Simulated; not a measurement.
**SnH− (triplet): inputs that go wrong at distance Sn1–H2 = 2.244 Å**

2 inputs are run for SnH− (triplet) as typed; the log has to tell whether the result can be used and what must change.

Computed with an electronic-structure code, Gaussian basis. Level: the settings change from run to run.

26 further runs of the same task are left out: 20 that didn't finish, 6 set aside as unsound or not needed.

## (1) The system

The geometry derives from a PBE0/def2-TZVPD stationary point (not a proven minimum). One bond is set to the value named and the two fragments are kept rigid. No spin-orbit coupling is included. Elements past krypton take def2 core potentials.

2 atoms, charge -1, spin multiplicity 3.

Atoms are counted from 1 here; the program's logs count them from 0.

No contacts short enough for the rule that draws bonds.

## (2) Attempt 1

File in.yaml:

```yaml
crystal:
  periodic: [false, false, false]
  atoms:
    - {symbol: Sn, position_ang: [0.000000, 0.000000, 0.000000]}
    - {symbol: H, position_ang: [0.000000, 0.000000, 2.244000]}
basis:
  gaussian: {orbitals: def2-SVPD}
total_charge: -1
magnetization: {spin_polarized: false, initial_magnetization: 2}
correlation: {method: fic_mrcisd_q, electrons: outside_noble_gas, active_space: {window: {electrons: 4, orbitals: 4}, places: [1, 2]}}
scf: {lower_state_search: off}
```

Run with:

```sh
dft run in.yaml --threads 1 --pin off --events-out ev --progress --plain --max-ram 2393MiB
```

Output:

```text
Error: invalid value for `correlation.active_space`: name one of window, places and ras
```

It took 0.06 s on 1 thread of AMD EPYC, shared host.

What is wrong: The run was refused. The active space is defined twice. To mend it, keep one definition.

## (3) Attempt 2

File in.yaml:

```yaml
crystal:
  periodic: [false, false, false]
  atoms:
    - {symbol: Sn, position_ang: [0.000000, 0.000000, 0.000000]}
    - {symbol: H, position_ang: [0.000000, 0.000000, 2.244000]}
basis:
  gaussian: {orbitals: def2-SVPD}
total_charge: -1
magnetization: {spin_polarized: false, initial_magnetization: 2}
correlation: {method: sc_nevpt2, electrons: outside_noble_gas, active_space: {window: {electrons: 4, orbitals: 4}, states: [{multiplicity: 3, weights: [1, 1]}], root: 5}}
scf: {lower_state_search: off}
```

Launched as before.

Output:

```text
Error: the active space averages no state 5, counted from zero
```

Wall time 0.07 s (1 thread of AMD EPYC, shared host).

**Diagnosis.** The run was refused. The root asked for lies beyond the states averaged. Fix: average more states or name a lower root.

## (4) How the runs ended

```
attempt                    level    ended                                               cause    time
      1  MRCISD+Q(4,4)/def2-SVPD  refused                   the active space is defined twice  0.06 s
      2    NEVPT2(4,4)/def2-SVPD  refused  the root asked for lies beyond the states averaged  0.07 s
```

2 refused.
